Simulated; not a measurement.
# Y: from a guess to a relaxed structure, part 2 of 2

Aim: relax a trial structure of Y and see where it ends.

DFT PBE, scalar-relativistic, plane waves, PAW. Earlier steps stand in the parts before.

### Step 5. Changing settings: hubbard.sites [{species: Y, l: d, u_eff: 3.0}], hubbard.double_counting fll, occupations.method tetrahedron_uncorrected, width left out

The input, input.yaml:

```yaml
crystal:
  lattice:
    - [4.86851082, 0.0, 0.0]
    - [0.0, 4.86851082, 0.0]
    - [0.0, 0.0, 4.86851082]
  atoms:
    - { symbol: "Y", position: [0.5, 0.0, 0.0] }
    - { symbol: "Y", position: [0.0, 0.5, 0.0] }
    - { symbol: "Y", position: [0.0, 0.0, 0.5] }
basis:
  ecutwfc: 420
kpoints:
  mp_grid: { grid: [10, 10, 10] }
hamiltonian:
  xc: pbe
  hubbard: { sites: [{ species: "Y", l: d, u_eff: 3.0 }], double_counting: fll }
scf:
  occupations: { method: tetrahedron_uncorrected }
output:
  forces: true
  eigenvalues: true
  stress: true
relax:
  adjacent_minimum: "off"
  f_tol: 0.01
  max_steps: 80
  cell: { stress_tol: 0.05 }
```

The run is started by

```console
$ dft run input.yaml --threads 1 --pin off --max-ram 2560MiB --backend cpu --events-out ev --progress --plain --runs-dir out
```

Log:

```text
Warning: relax: with tetrahedron occupations the Hellmann–Feynman forces and the energy need not agree along the walk (scf.occupations.method in the input reference, under Limitations); prefer a smearing scheme for the relaxation and re-run the relaxed geometry with tetrahedron occupations for the final energies/DOS
Warning: RAYON_NUM_THREADS=1 ignored (pool sized by the plan → 1); use --threads N
The last accepted step is kept in <dir> (removed where the run ends without a failure and the disk answers)
Y: projections on atomic orbitals take those of the free atom [Ar 3d10] 4s2 4p6 4d1 5s2, of charge +0.00 (hamiltonian.pseudopotentials.projection_atoms); the dataset's partial waves leave at most 3.7e-6 of an orbital's norm unspanned inside its sphere
Engine: dft, aarch64-unknown-linux-gnu
Pseudopotentials: kind: paw
Pseudopotential: Y, paw, valence charge 11, recommended cutoff 420 eV (normal), Y.paw
Functional definition: PBE
  parameter kappa = 0.804
  parameter beta = 0.06672455060314922
  exchange = pbe_x(kappa = kappa, mu = beta*pi^2/3)
  correlation = pbe_c(beta = beta)
Crystal: 3 atoms, lattice volume = 115.395 Å³
Basis set: ecut = 420 eV, 2301 PW (Γ), exchange–correlation on 72×72×72 points (8 copies of the dense FFT grid, shifted against one another)
Bands: 21, of which v1, the nominal top of the filled ones, is band 17 counted from 1 (16 counted from 0)
Symmetry: 48 space group operations
Space group: Pm-3m (ITA 221), of the structure as read, at distance tolerance 4.9e-5 Å
k-points: 56 of 1000
Non-local potential: Y, projectors of the file, l = 0: 3, l = 1: 2, l = 2: 2, l = 3: 1
PAW form: soft (Blöchl's): semilocal exchange-correlation on the pseudo side does not see the compensation charge
PAW one-centre angular grid: Y, 590 points (default); XC on 64 Gauss nodes
Initial density: superposition of atomic densities (chi_scale 0.1, normalization cell)
Initial wavefunctions: pseudopotential atomic-orbital guess
Functional: x = pbe(κ = 0.804, μ = 0.2195149727645171), c = pbe(β = 0.06672455060314922)
SCF iter   1: F=—  HF=-11536.459374 eV  |F-HF|=—  |Δ(HF+E_count)|=         —  Δρ=1.87e-2  dr2=1.12e0  ethr=3.10e-3  ⟨swp⟩=5.0  Hψ=5101  notcnv=0
preconditioner: auto → Kerker (q_TF=auto, 2.215 Å⁻¹)  [metal: no gap  n_scr=18 (ndim 8)  ℏωp=10.4 eV  f_vac=0.000]
SCF iter   2: F=—  HF=-11536.581106 eV  |F-HF|=—  |Δ(HF+E_count)|=   1.22e-1  Δρ=1.26e-2  dr2=5.43e-1  ethr=3.10e-3  ⟨swp⟩=1.1  Hψ=1627  notcnv=0
SCF iter   3: F=—  HF=-11536.568403 eV  |F-HF|=—  |Δ(HF+E_count)|=   1.27e-2  Δρ=2.01e-3  dr2=6.87e-3  ethr=1.65e-3  ⟨swp⟩=2.0  Hψ=1665  notcnv=0  defer=8
SCF iter   4: F=—  HF=-11536.573568 eV  |F-HF|=—  |Δ(HF+E_count)|=   5.17e-3  Δρ=6.98e-4  dr2=8.79e-4  ethr=2.08e-5  ⟨swp⟩=3.1  Hψ=2685  notcnv=0  defer=13
SCF iter   5: F=—  HF=-11536.573702 eV  |F-HF|=—  |Δ(HF+E_count)|=   1.34e-4  Δρ=1.42e-4  dr2=3.65e-5  ethr=2.66e-6  ⟨swp⟩=2.0  Hψ=1617  notcnv=0  defer=13
SCF iter   6: F=—  HF=-11536.573710 eV  |F-HF|=—  |Δ(HF+E_count)|=   7.42e-6  Δρ=5.12e-5  dr2=4.29e-6  ethr=1.11e-7  ⟨swp⟩=2.1  Hψ=1578  notcnv=0  defer=13
SCF iter   7: F=—  HF=-11536.573712 eV  |F-HF|=—  |Δ(HF+E_count)|=   2.29e-6  Δρ=2.37e-5  dr2=1.04e-6  ethr=1.30e-8  ⟨swp⟩=2.2  Hψ=1687  notcnv=0  defer=13
SCF iter   8: F=-11536.573712 eV  HF=-11536.573712 eV  |F-HF|=1.62e-8  |Δ(HF+E_count)|=   2.74e-7  Δρ=5.55e-6  dr2=5.83e-8  ethr=3.03e-10  ⟨swp⟩=3.0  Hψ=4670  notcnv=0
SCF 1 converged in 8 iterations: F = -11536.573712 eV  dr2 = 5.83e-8
relax step   1: F+E_penalty+E_count = -11536.57371242 eV  Δ(F+E_penalty+E_count) = +0.000e0 eV  max|allowed force component| = 2.665e-29 eV/Å  Δτ_max = 0.0000 Å  P = +3.705 GPa  Ω = 115.395 Å³  (8 SCF iters, dr2 threshold 1.00e-7 eV, accepted)
Crystal: 3 atoms, lattice volume = 129.603 Å³
Basis set: ecut = 420 eV, 2517 PW (Γ), exchange–correlation on 72×72×72 points (8 copies of the dense FFT grid, shifted against one another)
Initial density: handed on by an earlier stage of this run
Initial wavefunctions: those handed on with the density
iter 1 solved again at ethr=1.21e-4 eV; its pass at ethr=3.10e-3 eV (dr2=4.00e-2 eV) is discarded
SCF iter   1: F=—  HF=-11536.769516 eV  |F-HF|=—  |Δ(HF+E_count)|=         —  Δρ=3.12e-3  dr2=3.97e-2  ethr=1.21e-4  ⟨swp⟩=1.1  Hψ=7214  notcnv=0
preconditioner: auto → Kerker (q_TF=auto, 2.172 Å⁻¹)  [metal: no gap  n_scr=26 (ndim 8)  ℏωp=9.8 eV  f_vac=0.000]
SCF iter   2: F=—  HF=-11536.772469 eV  |F-HF|=—  |Δ(HF+E_count)|=   2.95e-3  Δρ=2.31e-3  dr2=1.99e-2  ethr=1.20e-4  ⟨swp⟩=1.0  Hψ=1176  notcnv=0
SCF iter   3: F=—  HF=-11536.770795 eV  |F-HF|=—  |Δ(HF+E_count)|=   1.67e-3  Δρ=5.74e-4  dr2=1.07e-3  ethr=6.02e-5  ⟨swp⟩=2.0  Hψ=1672  notcnv=0
SCF iter   4: F=—  HF=-11536.770861 eV  |F-HF|=—  |Δ(HF+E_count)|=   6.60e-5  Δρ=1.78e-4  dr2=6.98e-5  ethr=3.23e-6  ⟨swp⟩=2.1  Hψ=1633  notcnv=0
SCF iter   5: F=—  HF=-11536.770897 eV  |F-HF|=—  |Δ(HF+E_count)|=   3.59e-5  Δρ=8.18e-5  dr2=1.33e-5  ethr=2.11e-7  ⟨swp⟩=2.2  Hψ=1597  notcnv=0
SCF iter   6: F=—  HF=-11536.770908 eV  |F-HF|=—  |Δ(HF+E_count)|=   1.11e-5  Δρ=3.15e-5  dr2=2.40e-6  ethr=4.02e-8  ⟨swp⟩=2.4  Hψ=1746  notcnv=0
SCF iter   7: F=-11536.770909 eV  HF=-11536.770909 eV  |F-HF|=2.24e-8  |Δ(HF+E_count)|=   7.64e-7  Δρ=6.01e-6  dr2=7.68e-8  ethr=9.09e-10  ⟨swp⟩=3.0  Hψ=4118  notcnv=0
SCF 2 converged in 7 iterations: F = -11536.770909 eV  dr2 = 7.68e-8
relax step   2: F+E_penalty+E_count = -11536.77090871 eV  Δ(F+E_penalty+E_count) = -1.972e-1 eV  max|allowed force component| = 3.396e-30 eV/Å  Δτ_max = 0.0000 Å  P = +1.141 GPa  Ω = 129.603 Å³  energy of the carried Pulay correction = -2.565e-4 eV  (7 SCF iters, dr2 threshold 3.00e-7 eV, accepted)
Crystal: 3 atoms, lattice volume = 137.101 Å³
Basis set: ecut = 420 eV, 2721 PW (Γ), exchange–correlation on 72×72×72 points (8 copies of the dense FFT grid, shifted against one another)
iter 1 solved again at ethr=2.55e-5 eV; its pass at ethr=3.10e-3 eV (dr2=8.43e-3 eV) is discarded
SCF iter   1: F=—  HF=-11536.798658 eV  |F-HF|=—  |Δ(HF+E_count)|=         —  Δρ=1.32e-3  dr2=7.96e-3  ethr=2.55e-5  ⟨swp⟩=1.3  Hψ=7163  notcnv=0
preconditioner: auto → Kerker (q_TF=auto, 2.152 Å⁻¹)  [metal: no gap  n_scr=26 (ndim 8)  ℏωp=9.5 eV  f_vac=0.000]
SCF iter   2: F=—  HF=-11536.799143 eV  |F-HF|=—  |Δ(HF+E_count)|=   4.86e-4  Δρ=9.13e-4  dr2=4.09e-3  ethr=2.41e-5  ⟨swp⟩=1.0  Hψ=1176  notcnv=0
SCF iter   3: F=—  HF=-11536.798523 eV  |F-HF|=—  |Δ(HF+E_count)|=   6.20e-4  Δρ=1.75e-4  dr2=1.00e-4  ethr=1.24e-5  ⟨swp⟩=2.0  Hψ=1668  notcnv=0
SCF iter   4: F=—  HF=-11536.798616 eV  |F-HF|=—  |Δ(HF+E_count)|=   9.29e-5  Δρ=9.17e-5  dr2=1.62e-5  ethr=3.04e-7  ⟨swp⟩=2.6  Hψ=1653  notcnv=0
SCF iter   5: F=—  HF=-11536.798630 eV  |F-HF|=—  |Δ(HF+E_count)|=   1.42e-5  Δρ=3.48e-5  dr2=2.65e-6  ethr=4.91e-8  ⟨swp⟩=3.0  Hψ=1851  notcnv=0
SCF iter   6: F=—  HF=-11536.798631 eV  |F-HF|=—  |Δ(HF+E_count)|=   6.71e-7  Δρ=1.13e-5  dr2=3.24e-7  ethr=8.02e-9  ⟨swp⟩=2.0  Hψ=1663  notcnv=0
SCF iter   7: F=-11536.798631 eV  HF=-11536.798631 eV  |F-HF|=3.10e-9  |Δ(HF+E_count)|=   7.69e-8  Δρ=2.75e-6  dr2=2.18e-8  ethr=9.09e-10  ⟨swp⟩=3.9  Hψ=3428  notcnv=0
SCF 3 converged in 7 iterations: F = -11536.798631 eV  dr2 = 2.18e-8
relax step   3: F+E_penalty+E_count = -11536.79863115 eV  Δ(F+E_penalty+E_count) = -2.772e-2 eV  max|allowed force component| = 2.432e-30 eV/Å  Δτ_max = 0.0000 Å  P = +0.054 GPa  Ω = 137.101 Å³  energy of the carried Pulay correction = -3.738e-4 eV  (7 SCF iters, dr2 threshold 3.00e-7 eV, accepted)
Crystal: 3 atoms, lattice volume = 137.494 Å³
iter 1 solved again at ethr=7.08e-8 eV; its pass at ethr=3.10e-3 eV (dr2=2.34e-5 eV) is discarded
SCF iter   1: F=—  HF=-11536.798691 eV  |F-HF|=—  |Δ(HF+E_count)|=         —  Δρ=6.52e-5  dr2=2.35e-5  ethr=7.08e-8  ⟨swp⟩=2.4  Hψ=7114  notcnv=0
preconditioner: auto → Kerker (q_TF=auto, 2.151 Å⁻¹)  [metal: no gap  n_scr=26 (ndim 8)  ℏωp=9.5 eV  f_vac=0.000]
SCF iter   2: F=—  HF=-11536.798690 eV  |F-HF|=—  |Δ(HF+E_count)|=   9.15e-7  Δρ=4.44e-5  dr2=1.15e-5  ethr=7.08e-8  ⟨swp⟩=1.0  Hψ=1176  notcnv=0
SCF iter   3: F=—  HF=-11536.798690 eV  |F-HF|=—  |Δ(HF+E_count)|=   5.78e-7  Δρ=1.02e-5  dr2=2.43e-7  ethr=3.48e-8  ⟨swp⟩=2.0  Hψ=1670  notcnv=0
SCF iter   4: F=—  HF=-11536.798690 eV  |F-HF|=—  |Δ(HF+E_count)|=   6.07e-7  Δρ=5.97e-6  dr2=7.23e-8  ethr=7.36e-10  ⟨swp⟩=2.8  Hψ=1702  notcnv=0
SCF iter   5: F=—  HF=-11536.798690 eV  |F-HF|=—  |Δ(HF+E_count)|=   4.45e-8  Δρ=1.82e-6  dr2=7.47e-9  ethr=2.19e-10  ⟨swp⟩=2.9  Hψ=1886  notcnv=0
SCF iter   6: F=-11536.798690 eV  HF=-11536.798690 eV  |F-HF|=7.64e-11  |Δ(HF+E_count)|=   1.71e-9  Δρ=5.28e-7  dr2=7.14e-10  ethr=2.18e-11  ⟨swp⟩=4.0  Hψ=3492  notcnv=0
SCF 4 converged in 6 iterations: F = -11536.798690 eV  dr2 = 7.14e-10
relax step   4: F+E_penalty+E_count = -11536.79869022 eV  Δ(F+E_penalty+E_count) = -5.907e-5 eV  max|allowed force component| = 3.857e-30 eV/Å  Δτ_max = 0.0000 Å  P = -0.001 GPa  Ω = 137.494 Å³  energy of the carried Pulay correction = -3.797e-4 eV  (6 SCF iters, dr2 threshold 7.20e-9 eV, accepted)
Initial wavefunctions: pseudopotential atomic-orbital guess (no wavefunctions were taken with the density)
iter 1 solved again at ethr=1.83e-8 eV; its pass at ethr=3.10e-3 eV (dr2=6.04e-6 eV) is discarded
SCF iter   1: F=—  HF=-11536.798950 eV  |F-HF|=—  |Δ(HF+E_count)|=         —  Δρ=5.76e-5  dr2=4.20e-7  ethr=1.83e-8  ⟨swp⟩=4.5  Hψ=9454  notcnv=0
SCF iter   2: F=—  HF=-11536.798959 eV  |F-HF|=—  |Δ(HF+E_count)|=   8.52e-6  Δρ=2.96e-5  dr2=1.14e-7  ethr=1.27e-9  ⟨swp⟩=2.2  Hψ=1458  notcnv=0  defer=1
SCF iter   3: F=—  HF=-11536.798962 eV  |F-HF|=—  |Δ(HF+E_count)|=   3.12e-6  Δρ=8.29e-7  dr2=1.53e-9  ethr=3.46e-10  ⟨swp⟩=3.0  Hψ=2349  notcnv=0
SCF iter   4: F=—  HF=-11536.798962 eV  |F-HF|=—  |Δ(HF+E_count)|=  1.31e-10  Δρ=1.66e-7  dr2=1.27e-10  ethr=4.65e-12  ⟨swp⟩=2.3  Hψ=1677  notcnv=0  defer=2
SCF iter   5: F=-11536.798962 eV  HF=-11536.798962 eV  |F-HF|=1.82e-12  |Δ(HF+E_count)|=  5.46e-12  Δρ=6.41e-8  dr2=9.73e-12  ethr=1.00e-12  ⟨swp⟩=6.0  Hψ=5150  notcnv=0
SCF 5 converged in 5 iterations: F = -11536.798962 eV  dr2 = 9.73e-12
relax step   5: F+E_penalty+E_count = -11536.79896199 eV  Δ(F+E_penalty+E_count) = -2.718e-4 eV  max|allowed force component| = 1.030e-30 eV/Å  Δτ_max = 0.0000 Å  P = -0.001 GPa  Ω = 137.494 Å³  stress off target by 1.41e-3 GPa  SCF on the basis re-selected at this cell (its energy is not comparable with the rows above)  (5 SCF iters)
basis re-selected at this cell: Δ(F+E_penalty+E_count) = -2.718e-4 eV, ΔP = -0.001 GPa vs the last step (what re-selecting the basis moved, of the pressure what is left beyond the Pulay correction that the steps carried, after the strain that the cell walked since its last selection, with what the two solves' SCF thresholds leave and, on support functions, any second-order correction that the steps lacked; it is no measure of the basis error at this ecutwfc). This SCF's stress stands 1.41e-3 GPa from its target on what of the cell is left free (relax.cell.stress_tol is 5.00e-2 GPa) and its largest allowed force component is 1.03e-30 eV/Å (relax.f_tol is 1.00e-2 eV/Å): within both
SCF converged after 5 iterations
Free energy (F): -11536.798962 eV
Harris-Foulkes:  -11536.798962 eV  (|F-HF|=1.82e-12)
Internal energy: -11536.798870 eV  (E = F + TS)
E sigma→0 (E₀):  -11536.798962 eV
Entropy (-TS):   -0.000092 eV (-0.031 meV/atom)
Fermi energy:    6.766203 eV
--- Per-component energies (eV) ---
  E_band       = -491.291096
  E_kinetic    = 902.082442
  E_local      = -2358.367223  (includes V_loc(G=0)·N_el)
  E_nonlocal   = 149.888891
  E_hartree    = 778.941296
  E_xc         = -513.418438
  E_vxc        = -588.276544  (∫ρ·V_xc dr)
  E_hubbard    = 6.376078  (on-site DFT+U / exact-exchange correction)
  E_vhub       = 4.956062  (the Hubbard potential's part of the band-sum identity)
  E_paw        = -8475.640617  (= ΣΔE_a)
  E_vpaw       = -159.457302  (= ΣTr[D̂ρ^β])
  E_aug_tail   = 0.000010  (compensation charges beyond the density's cutoff)
  E_ewald      = -2026.661310
  E_smearing   = -0.000092  (= −TS)
  E_closure    = 0.000000  (closes the sum)
  Σ components = -11536.798962   (vs F -11536.798962, Δ=0.00e0)
--- Forces (eV/Å), atoms counted from 1 ---
  atom   1  Y      0.00000000     0.00000000    -0.00000000
  atom   2  Y     -0.00000000    -0.00000000     0.00000000
  atom   3  Y      0.00000000     0.00000000    -0.00000000
  max |Σ_I F_I| component: 1.64e-30 eV/Å
--- Stress (GPa, compression-positive) ---
       -0.001414       0.000000      -0.000000
        0.000000      -0.001414       0.000000
       -0.000000       0.000000      -0.001414
  P = ⅓ Tr σ = -0.0014 GPa (-0.014 kbar)
--- Band table (eV; the first three rows and the last of 56) ---
  k-point 0: bands = ["-37.5844", "-37.5252", "-37.5252", "-17.6473", "-17.6473", "-17.6473", "-17.5181", "-17.5181", "-17.5181", "-17.2992", "-17.2992", "-17.2992", "1.9319", "5.4297", "6.3079", "6.3079", "6.5598", "6.5598", "6.5598", "8.2238", "8.2238"]
  k-point 1: bands = ["-37.5834", "-37.5267", "-37.5260", "-17.6425", "-17.6425", "-17.6416", "-17.5190", "-17.5190", "-17.5179", "-17.3056", "-17.3017", "-17.3017", "2.0036", "5.4668", "6.2068", "6.3825", "6.5811", "6.5961", "6.5961", "8.1574", "8.2198"]
  k-point 2: bands = ["-37.5803", "-37.5309", "-37.5282", "-17.6296", "-17.6296", "-17.6256", "-17.5217", "-17.5217", "-17.5171", "-17.3235", "-17.3083", "-17.3083", "2.2162", "5.4840", "5.9849", "6.6005", "6.6398", "6.7030", "6.7030", "8.0490", "8.1583"]
  k-point 55: bands = ["-37.5289", "-37.5289", "-37.5289", "-17.6719", "-17.6719", "-17.6719", "-17.6440", "-17.4186", "-17.4186", "-17.4186", "-17.2551", "-17.2551", "5.2108", "5.2108", "5.2108", "6.1249", "6.4257", "7.0102", "7.0102", "7.0102", "8.1777"]
Occupation matrices written to <dir>
--- Relaxed structure (4 steps of the walk, 4 accepted, 1 SCFs on fresh bases) ---
  F+E_penalty+E_count = -11536.79896199 eV   max|allowed force component| = 1.030e-30 eV/Å   (the final SCF, on the basis selected at the relaxed cell)
  cell:  # Å, volume = 137.4940 Å³
    - [5.16132599879342, 1.2197556314452493e-33, 3.851859888774472e-34]
    - [1.2197556314452493e-33, 5.16132599879342, -3.851859888774472e-34]
    - [-1.283953296258156e-34, -3.851859888774472e-34, 5.16132599879342]
  atoms:
    - { symbol: Y, position: [0.5, 9.889728171472207e-36, -6.593152114315995e-36] }
    - { symbol: Y, position: [1.5384021600081717e-35, 0.5, 3.296576057164364e-36] }
    - { symbol: Y, position: [-2.4174891085803434e-35, -8.24144014292696e-36, 0.5] }
```

Wall time 44 s (1 thread of Arm Neoverse V2, shared host); peak memory 0.55 GiB.

```csv
run,ending,energy change,pressure (GPa),gap (eV),force (eV/Å),cycles,time
step 4,converged,0,0.0,0.00,0.00,-,25 s
variant,converged,+2.35 eV/atom (σ→0) (Hubbard term changed: no physical gain or loss),0.0,0.00,0.00,33,44 s
```

Changing the Hubbard U, double counting of the Hubbard term and smearing moves the energy by +2.35 eV/atom (σ→0 values), and the final volume goes from 115.00 to 137.49 Å³. The U term adds an energy of its own, so the shift says nothing about which run is better.

### Step 6. Outcome

This closing draws on all 2 parts.

```
                              quantity                                                                      value
symmetry at the end (tolerance 0.05 Å)                                                space group Pm-3m (No. 221)
                     conventional cell  a = 4.863 Å, b = 4.863 Å, c = 4.863 Å, α = 90.00°, β = 90.00°, γ = 90.00°
                                volume                                                              38.33 Å³/atom
        energy over the standard state                                                              +0.72 eV/atom
                       gap on the mesh                                                               none (metal)
```

The space group Pm-3m (No. 221) is kept, at nearly the size of the first guess. It lies above the element's standard state, so it is metastable at best. No finished test with a distortion of lower symmetry is shown, so the end may be a saddle point.
